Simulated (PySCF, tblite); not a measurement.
**C4H15NOSi3: geometry, infrared bands and NMR shifts**

Aim: predict the infrared bands and NMR shifts of C4H15NOSi3 (`C/C(=C/N([SiH3])[SiH3])CO[SiH3]`).

The runs use tblite 0.8.0 and PySCF 2.14.0, with density-fitted response routines of our own; the level of theory stands in each step. All values are computed, except where a source is named. Atoms are numbered from 0 throughout.

## 1. Starting geometry

24 atoms, charge 0, multiplicity 1; geometry from: force field or distance geometry start.

Bonds of the start (Å): C0–C1 1.52, C1–C2 1.36, C2–N3 1.40, N3–Si4 1.70, N3–Si5 1.72, C1–C6 1.50, C6–O7 1.42, O7–Si8 1.67, C0–H9 1.09, C0–H10 1.10, C0–H11 1.10, C2–H12 1.09, Si4–H13 1.49, Si4–H14 1.48, Si4–H15 1.48, Si5–H16 1.48, Si5–H17 1.48, Si5–H18 1.48, C6–H19 1.10, C6–H20 1.08, Si8–H21 1.48, Si8–H22 1.49, Si8–H23 1.49.

## 2. Relaxing the molecule with GFN2-xTB

What the job is given:

```
{"job": {"kind": "relax", "xc": "GFN2-xTB", "basis": "xTB"}, "charge": 0, "multiplicity": 1}
C     -0.825200     0.537500     2.510400
C     -0.340600     0.402800     1.081000
C      1.000400     0.393300     0.855200
N      1.796800     0.251300    -0.287800
Si     1.487000    -0.524500    -1.771900
Si     3.450500     0.718900    -0.361800
C     -1.447600     0.333400     0.072400
O     -2.095300    -0.920200     0.215000
Si    -3.320800    -1.291400    -0.849900
H     -0.022000     0.614500     3.242300
H     -1.444500    -0.328000     2.789800
H     -1.450200     1.439400     2.612500
H      1.618000     0.547700     1.742700
H      2.625100    -1.373600    -2.232200
H      0.305400    -1.399300    -1.647900
H      1.181900     0.521700    -2.777400
H      3.718200     1.533800    -1.572200
H      3.741500     1.554300     0.829300
H      4.323500    -0.478300    -0.292700
H     -2.153100     1.146500     0.284300
H     -1.088000     0.489200    -0.939200
H     -2.805900    -1.232900    -2.237700
H     -4.396800    -0.270500    -0.695800
H     -3.870100    -2.645800    -0.560700
```

On the command line:

```sh
$ OMP_NUM_THREADS=1 python probes_run.py task.json out
```

One launch serves the whole session: the jobs run in the order shown.

Standard output:

```text
step      E/eV     max force
  0    -774.50222    2.160
  1    -774.64428    0.905
  2    -774.69606    0.657
  3    -774.72796    0.545
  4    -774.76688    0.368
  5    -774.79114    0.399
  6    -774.82035    0.395
  7    -774.84004    0.249
  8    -774.85333    0.251
  9    -774.86270    0.241
 10    -774.87190    0.243
 11    -774.88437    0.285
 12    -774.90051    0.292
 13    -774.91543    0.220
 14    -774.92543    0.183
 15    -774.93320    0.190
 16    -774.94065    0.194
 17    -774.94640    0.185
 18    -774.95051    0.150
 19    -774.95418    0.126
 20    -774.95889    0.165
 21    -774.96500    0.189
 22    -774.97121    0.177
 23    -774.97601    0.160
 24    -774.97949    0.127
 25    -774.98246    0.136
 26    -774.98487    0.112
 27    -774.98649    0.113
 28    -774.98772    0.112
 29    -774.98894    0.085
 30    -774.99015    0.084
 31    -774.99122    0.078
 32    -774.99221    0.102
 33    -774.99328    0.109
 34    -774.99446    0.082
 35    -774.99553    0.078
 36    -774.99635    0.064
 37    -774.99708    0.061
 38    -774.99788    0.068
 39    -774.99872    0.054
 40    -774.99940    0.054
 41    -774.99983    0.036
 42    -775.00010    0.034
 43    -775.00032    0.032
 44    -775.00054    0.028
 45    -775.00079    0.032
 46    -775.00110    0.038
 47    -775.00146    0.040
 48    -775.00186    0.042
 49    -775.00232    0.053
 50    -775.00280    0.052
 51    -775.00322    0.042
 52    -775.00352    0.037
 53    -775.00374    0.041
 54    -775.00399    0.043
 55    -775.00432    0.049
 56    -775.00466    0.039
 57    -775.00495    0.032
 58    -775.00520    0.036
 59    -775.00549    0.042
 60    -775.00587    0.052
 61    -775.00637    0.049
 62    -775.00689    0.048
 63    -775.00733    0.054
 64    -775.00768    0.048
 65    -775.00798    0.035
 66    -775.00825    0.033
 67    -775.00851    0.041
 68    -775.00877    0.038
 69    -775.00903    0.029
 70    -775.00928    0.031
 71    -775.00951    0.037
 72    -775.00978    0.040
 73    -775.01013    0.040
 74    -775.01054    0.036
 75    -775.01094    0.044
 76    -775.01128    0.046
 77    -775.01160    0.051
 78    -775.01194    0.041
 79    -775.01228    0.031
 80    -775.01252    0.028
 81    -775.01270    0.026
 82    -775.01288    0.025
 83    -775.01311    0.027
 84    -775.01335    0.028
 85    -775.01356    0.028
 86    -775.01373    0.032
 87    -775.01391    0.038
 88    -775.01415    0.037
 89    -775.01441    0.026
 90    -775.01460    0.032
 91    -775.01480    0.034
 92    -775.01505    0.037
 93    -775.01534    0.031
 94    -775.01561    0.033
 95    -775.01585    0.030
 96    -775.01605    0.037
 97    -775.01626    0.038
 98    -775.01647    0.026
 99    -775.01668    0.030
100    -775.01687    0.030
101    -775.01706    0.032
102    -775.01723    0.029
103    -775.01737    0.023
104    -775.01749    0.019
105    -775.01758    0.018
106    -775.01766    0.016
107    -775.01775    0.022
108    -775.01785    0.024
109    -775.01795    0.029
110    -775.01807    0.025
111    -775.01820    0.022
112    -775.01833    0.023
113    -775.01845    0.025
114    -775.01858    0.035
115    -775.01875    0.043
116    -775.01899    0.040
117    -775.01927    0.031
118    -775.01949    0.026
119    -775.01964    0.022
120    -775.01978    0.022
121    -775.01994    0.026
122    -775.02014    0.027
123    -775.02031    0.028
124    -775.02048    0.031
125    -775.02066    0.032
126    -775.02086    0.043
127    -775.02109    0.043
128    -775.02129    0.030
129    -775.02143    0.022
130    -775.02155    0.026
131    -775.02168    0.031
132    -775.02185    0.037
133    -775.02206    0.034
134    -775.02227    0.032
135    -775.02242    0.030
136    -775.02257    0.031
137    -775.02274    0.031
138    -775.02296    0.031
139    -775.02318    0.030
140    -775.02341    0.024
141    -775.02366    0.030
142    -775.02396    0.036
143    -775.02429    0.042
144    -775.02459    0.037
145    -775.02480    0.036
146    -775.02499    0.035
147    -775.02519    0.031
148    -775.02550    0.036
149    -775.02564    0.029
150    -775.02579    0.027
151    -775.02594    0.031
152    -775.02606    0.032
153    -775.02618    0.023
154    -775.02627    0.024
155    -775.02634    0.020
156    -775.02642    0.025
157    -775.02652    0.027
158    -775.02663    0.025
159    -775.02673    0.024
160    -775.02683    0.020
161    -775.02693    0.022
162    -775.02704    0.022
163    -775.02715    0.033
164    -775.02726    0.034
165    -775.02738    0.026
166    -775.02753    0.027
167    -775.02772    0.023
168    -775.02793    0.030
169    -775.02814    0.033
170    -775.02834    0.049
171    -775.02857    0.044
172    -775.02887    0.027
173    -775.02920    0.037
174    -775.02940    0.039
175    -775.02969    0.038
176    -775.02994    0.033
177    -775.03021    0.030
178    -775.03045    0.039
179    -775.03063    0.039
180    -775.03081    0.033
181    -775.03097    0.029
182    -775.03117    0.029
183    -775.03132    0.030
184    -775.03152    0.045
185    -775.03175    0.044
186    -775.03200    0.028
187    -775.03219    0.026
188    -775.03229    0.024
189    -775.03238    0.039
190    -775.03248    0.029
191    -775.03273    0.029
192    -775.03290    0.039
193    -775.03326    0.049
194    -775.03359    0.049
195    -775.03395    0.053
196    -775.03433    0.049
197    -775.03476    0.049
198    -775.03498    0.092
199    -775.03542    0.048
200    -775.03571    0.035
201    -775.03612    0.035
202    -775.03640    0.043
203    -775.03679    0.048
204    -775.03709    0.040
205    -775.03735    0.035
206    -775.03758    0.026
207    -775.03776    0.041
208    -775.03790    0.046
209    -775.03816    0.032
210    -775.03841    0.022
211    -775.03861    0.028
212    -775.03882    0.031
213    -775.03901    0.026
214    -775.03919    0.020
215    -775.03930    0.022
216    -775.03941    0.022
217    -775.03950    0.019
218    -775.03958    0.021
219    -775.03967    0.021
220    -775.03979    0.026
221    -775.03997    0.040
222    -775.04015    0.041
223    -775.04028    0.030
224    -775.04037    0.026
225    -775.04045    0.023
226    -775.04057    0.025
227    -775.04067    0.029
228    -775.04078    0.027
229    -775.04089    0.023
230    -775.04104    0.026
231    -775.04120    0.030
232    -775.04134    0.023
233    -775.04144    0.025
234    -775.04154    0.022
235    -775.04166    0.027
236    -775.04177    0.026
237    -775.04188    0.020
238    -775.04197    0.028
239    -775.04209    0.032
240    -775.04223    0.028
241    -775.04239    0.028
242    -775.04249    0.022
243    -775.04264    0.021
244    -775.04278    0.027
245    -775.04292    0.033
246    -775.04305    0.034
247    -775.04320    0.022
248    -775.04339    0.028
249    -775.04358    0.039
250    -775.04372    0.042
251    -775.04387    0.031
252    -775.04398    0.021
253    -775.04409    0.020
254    -775.04415    0.020
255    -775.04422    0.021
256    -775.04426    0.014
257    -775.04430    0.017
258    -775.04435    0.017
259    -775.04440    0.020
260    -775.04445    0.016
261    -775.04449    0.012
262    -775.04452    0.011
263    -775.04455    0.015
264    -775.04457    0.012
265    -775.04459    0.010
```

Step by step: (not every step is listed)

```tsv
step	energy from step 0 (eV)	largest force (eV/Å)
0	0.0000	2.1599
1	-0.1421	0.9053
2	-0.1938	0.6573
3	-0.2257	0.5450
4	-0.2647	0.3678
5	-0.2889	0.3986
6	-0.3181	0.3950
7	-0.3378	0.2495
8	-0.3511	0.2515
33	-0.4911	0.1091
58	-0.5030	0.0362
83	-0.5109	0.0270
108	-0.5156	0.0235
133	-0.5198	0.0336
158	-0.5244	0.0245
183	-0.5291	0.0305
208	-0.5357	0.0460
233	-0.5392	0.0253
258	-0.5421	0.0165
260	-0.5422	0.0163
261	-0.5423	0.0118
262	-0.5423	0.0109
263	-0.5423	0.0151
264	-0.5424	0.0118
265	-0.5424	0.0095
```

Distances of close pairs at the start and the end, largest changes first:

```tsv
bond	before (Å)	after (Å)	change (Å)
O7–Si8	1.665	1.613	-0.052
N3–Si4	1.703	1.745	+0.042
Si8–H23	1.490	1.454	-0.036
C1–C2	1.360	1.331	-0.029
Si4–H13	1.493	1.465	-0.028
Si5–H16	1.484	1.457	-0.027
N3–Si5	1.720	1.744	+0.023
Si8–H22	1.491	1.469	-0.023
```

The end geometry stands in the next job.

## 3. Harmonic vibrations with GFN2-xTB

What the job is given:

```
{"job": {"kind": "ir", "xc": "GFN2-xTB", "basis": "xTB"}, "charge": 0, "multiplicity": 1}
C     -0.685333     0.255161     2.603967
C     -0.179008     0.303151     1.191404
C      1.113069     0.140421     0.914681
N      1.738950     0.101534    -0.332984
Si     1.129575    -0.901038    -1.625300
Si     3.190088     1.060658    -0.452597
C     -1.244287     0.536828     0.159985
O     -2.053076    -0.601645     0.020888
Si    -3.119088    -0.969200    -1.132832
H      0.106619    -0.014443     3.297228
H     -1.486160    -0.479448     2.677678
H     -1.093148     1.223769     2.895533
H      1.803001     0.051783     1.749550
H      2.272554    -1.648587    -2.155401
H      0.148921    -1.808002    -1.050950
H      0.587028    -0.058984    -2.700808
H      3.802266     0.730164    -1.732631
H      2.831123     2.480761    -0.378405
H      4.059174     0.712972     0.675510
H     -1.880261     1.375667     0.478322
H     -0.794072     0.799525    -0.802646
H     -2.490868    -1.028841    -2.457105
H     -4.204303     0.017977    -1.201107
H     -3.564500    -2.260418    -0.634422
```

Standard output:

```text
mode    cm-1     km/mol
  1      29.4      0.12
  2      49.8      0.37
  3      58.1      1.44
  4      62.9      1.26
  5     105.2      0.90
  6     129.2      0.88
  7     144.1      2.41
  8     146.8      0.40
  9     171.2      0.45
 10     186.2      1.30
 11     207.2      1.12
 12     217.6      1.60
 13     288.3      2.46
 14     334.6      2.46
 15     389.0      0.96
 16     467.3      1.40
 17     509.6      8.92
 18     555.5      3.65
 19     566.2     18.53
 20     576.5     44.84
 21     587.1    113.75
 22     599.9     63.92
 23     629.3     61.59
 24     689.3     43.62
 25     744.3    222.20
 26     755.6    164.71
 27     764.6    217.37
 28     781.7    157.08
 29     796.0     45.26
 30     801.1    881.22
 31     809.3    128.08
 32     815.9     68.38
 33     830.9    233.33
 34     844.8    314.03
 35     872.0     89.75
 36     875.3     79.57
 37     958.0     14.30
 38     988.9    264.14
 39    1033.2     53.27
 40    1043.7      5.89
 41    1122.4    292.30
 42    1190.8    122.77
 43    1233.8    149.17
 44    1248.2    128.91
 45    1333.5     15.39
 46    1364.9      7.63
 47    1399.5      3.93
 48    1470.1      1.27
 49    1479.2      3.82
 50    1489.7      2.31
 51    1720.1     78.82
 52    2188.7    337.83
 53    2198.1    309.81
 54    2220.8    430.94
 55    2235.1    245.40
 56    2235.6    208.72
 57    2241.6    269.74
 58    2310.8    309.77
 59    2341.8    240.50
 60    2344.2    280.57
 61    2867.4     62.24
 62    2932.1     52.75
 63    2982.0     65.66
 64    2987.1     36.59
 65    3015.1     22.78
 66    3045.3     38.08
```

The strongest bands and the atoms that carry them (share of the mass-weighted mode):

```tsv
cm⁻¹	km/mol	atoms
801	881.2	H18 19 %, H17 17 %, H23 11 %, H21 11 %
845	314.0	H22 32 %, H21 31 %
1122	292.3	O7 58 %, C6 31 %
2189	337.8	H15 79 %
2198	309.8	H22 59 %, H21 25 %, H15 11 %
2221	430.9	H17 61 %, H18 32 %
2311	309.8	H16 95 %
2344	280.6	H14 95 %
```

## 4. NMR shieldings: PBE0/pcSseg-1

Settings changed since step 3:

```diff
@@ -1,2 +1,2 @@
-{"job": {"kind": "ir", "xc": "GFN2-xTB", "basis": "xTB"}, "charge": 0, "multiplicity": 1}
+{"job": {"kind": "nmr", "xc": "PBE0", "basis": "pcSseg-1"}, "charge": 0, "multiplicity": 1}
 C     -0.685333     0.255161     2.603967
```

Method: GIAO PBE0/pcSseg-1 NMR shielding, non-relativistic, gas phase.

Standard output:

```text
coarse grid: 20664 points
cycle   1  E = -1158.9703492350  dE =  9.010e-01  |g| = 7.509e-01  |ddm| = 4.436e+00
cycle   2  E = -1158.8133661724  dE =  1.570e-01  |g| = 1.172e+00  |ddm| = 1.834e+00
cycle   3  E = -1159.0776865054  dE = -2.643e-01  |g| = 1.072e-01  |ddm| = 1.311e+00
cycle   4  E = -1159.0794542350  dE = -1.768e-03  |g| = 4.918e-02  |ddm| = 1.365e-01
cycle   5  E = -1159.0799616516  dE = -5.074e-04  |g| = 1.505e-02  |ddm| = 5.880e-02
cycle   6  E = -1159.0800028732  dE = -4.122e-05  |g| = 6.592e-03  |ddm| = 1.890e-02
cycle   7  E = -1159.0800131469  dE = -1.027e-05  |g| = 8.858e-04  |ddm| = 6.418e-03
cycle   8  E = -1159.0800132928  dE = -1.459e-07  |g| = 4.275e-04  |ddm| = 1.103e-03
final grid: 183392 points
cycle   9  E = -1159.1408169919  dE = -4.253e-05  |g| = 1.059e-02  |ddm| = 4.072e-02
cycle  10  E = -1159.1407958915  dE =  2.110e-05  |g| = 1.502e-02  |ddm| = 2.143e-02
cycle  11  E = -1159.1408393737  dE = -4.348e-05  |g| = 1.590e-03  |ddm| = 1.312e-02
cycle  12  E = -1159.1408399087  dE = -5.349e-07  |g| = 3.494e-04  |ddm| = 1.723e-03
cycle  13  E = -1159.1408399322  dE = -2.347e-08  |g| = 1.788e-04  |ddm| = 5.062e-04
cycle  14  E = -1159.1408399396  dE = -7.421e-09  |g| = 3.625e-05  |ddm| = 1.696e-04
cycle  15  E = -1159.1408399398  dE = -2.685e-10  |g| = 1.115e-05  |ddm| = 4.428e-05
converged SCF energy = -1159.1408399398

GIAO shielding tensors (ppm)
atom      isotropic    diamagn.    paramagn.     s11        s22        s33       span
  0 C      165.226     245.646     -80.420    147.116    160.169    188.394     41.277
  1 C       57.232     261.660    -204.427    -48.367     68.460    151.603    199.969
  2 C       44.661     251.871    -207.209    -47.370     74.806    106.548    153.918
  3 N      228.913     333.734    -104.821    175.879    245.754    265.106     89.226
  4 Si     389.598     882.386    -492.789    333.161    373.812    461.820    128.659
  5 Si     398.379     880.956    -482.577    353.723    373.018    468.395    114.672
  6 C      121.803     248.723    -126.920     96.325    111.523    157.560     61.235
  7 O      317.456     398.825     -81.369    284.846    320.370    347.153     62.307
  8 Si     387.984     880.494    -492.510    338.681    350.783    474.488    135.807
  9 H       30.116      30.071       0.045     25.917     29.063     35.369      9.451
 10 H       29.316      29.175       0.141     24.388     29.229     34.330      9.942
 11 H       30.026      28.589       1.437     26.273     27.367     36.437     10.164
 12 H       25.642      34.473      -8.832     21.617     25.288     30.019      8.402
 13 H       26.782      30.905      -4.123     22.469     25.556     32.322      9.854
 14 H       26.903      32.762      -5.859     23.606     27.379     29.724      6.119
 15 H       26.423      32.167      -5.743     23.387     24.842     31.041      7.654
 16 H       26.985      29.415      -2.430     23.241     25.925     31.789      8.548
 17 H       27.272      29.645      -2.373     23.336     25.625     32.855      9.519
 18 H       27.019      29.486      -2.467     23.722     25.128     32.205      8.483
 19 H       27.671      31.917      -4.246     23.854     27.114     32.044      8.190
 20 H       27.212      35.756      -8.544     24.165     26.441     31.030      6.865
 21 H       26.758      30.171      -3.412     22.892     26.400     30.983      8.092
 22 H       26.724      28.818      -2.094     23.413     24.654     32.106      8.692
 23 H       26.843      29.324      -2.482     23.041     24.986     32.501      9.460
```

Run time: 2.5 min. Hardware: 1 thread of Intel Xeon at 2.50GHz, shared host; peak memory 1.2 GiB.

Shifts follow as δ = σ(reference) − σ, with reference shieldings (ppm) from runs at the same level and on the same kind of geometry: 1H TMS 31.72, 13C TMS 186.9, 29Si TMS 349.2, 15N NH3 267.7, 17O H2O 336.1. The references are single molecules in the gas phase, so shifts against H2O, NH3 or PH3 are not on the usual liquid scales. Atoms listed in one row are averaged.

```tsv
atoms	environment	σ (ppm)	δ (ppm)	δ scaled to CDCl3
C2	alkene carbon bearing nitrogen	44.7	142.3	136.9
C1	β carbon of an enol-ether or enamine type C=C	57.2	129.7	124.7
C6	allylic sp3 CH2 bonded to O	121.8	65.1	61.6
C0	allylic methyl carbon	165.2	21.7	19.3
H12	hydrogen on an alkene carbon bearing nitrogen	25.64	6.08	5.83
H21, H22, H23	hydrogen on a silicon bonded to O	26.78	4.94	–
H13, H14, H15, H16, H17, H18	hydrogen on a silicon bonded to N	26.90	4.82	–
H19, H20	hydrogen on an allylic sp3 CH2 bonded to O	27.44	4.28	4.14
H9, H10, H11	hydrogen on an allylic methyl carbon	29.82	1.90	1.89
N3	enamine nitrogen	228.9	38.8	–
Si8	silicon bonded to O, 3 H	388.0	-38.8	–
Si4, Si5	silicon bonded to N, 3 H	394.0	-44.8	–
O7	oxygen bonded to C, Si	317.5	18.6	–
```

The scaled column applies a straight-line fit of computed shieldings to shifts measured in CDCl3 (root-mean-square error 0.16 ppm for H, 1.9 ppm for C).

The run also stored atomic charges by several schemes (e):

```tsv
atoms	Mulliken	IAO	Hirshfeld	ESP fit
C0	-0.15	-0.42	-0.12	-0.44
C1	-0.42	-0.04	-0.02	0.08
C2	0.25	-0.06	-0.01	-0.20
N3	-0.94	-0.75	-0.25	-0.33
Si4, Si5	0.62	0.74	0.35	0.48
C6	0.14	-0.05	0.01	-0.08
O7	-0.63	-0.65	-0.22	-0.34
Si8	0.70	0.87	0.38	0.57
```

Mayer bond orders: C0–C1 1.06, C1–C2 1.83, C2–N3 0.95, N3–Si4 0.86, N3–Si5 0.90, C1–C6 1.07, C6–O7 0.89, O7–Si8 0.96.

## 5. Outcome

| quantity | value |
| --- | --- |
| strongest single infrared mode (GFN2-xTB) | 801 cm⁻¹, 881 km/mol |
| zero-point energy (GFN2-xTB) | 106.7 kcal/mol |
| 13C shifts against TMS (PBE0/pcSseg-1) | 142.3, 129.7, 65.1, 21.7 ppm |
| 1H shifts against TMS (PBE0/pcSseg-1, means over atoms taken as alike) | 6.08, 4.94, 4.82, 4.28, 1.90 ppm |
| 15N shifts against NH3 (PBE0/pcSseg-1) | 38.8 ppm |
| 29Si shifts against TMS (PBE0/pcSseg-1, means over atoms taken as alike) | -38.8, -44.8 ppm |
| 17O shifts against H2O (PBE0/pcSseg-1) | 18.6 ppm |

Over 265 steps the energy fell by 0.542 eV; of the bonded pairs, O7–Si8 changed most, 1.665 to 1.613 Å. All 66 modes are real, so the xTB geometry is a minimum. The strongest single mode, at 801 cm⁻¹, is spread over many atoms; the largest shares are those of H18, H17. GFN2-xTB is a fitted tight-binding method: band positions and strengths are rough. Its intensities can rank the bands wrongly. The most deshielded carbon is C2 (alkene carbon bearing nitrogen), at 142.3 ppm: an sp2 carbon further deshielded by the attached heteroatom. H12 (hydrogen on an alkene carbon bearing nitrogen) lies farthest downfield among hydrogen, at 6.08 ppm; olefinic region. At PBE0/pcSseg-1: The largest span, 200 ppm, is at C1, where the paramagnetic term is -204 ppm.
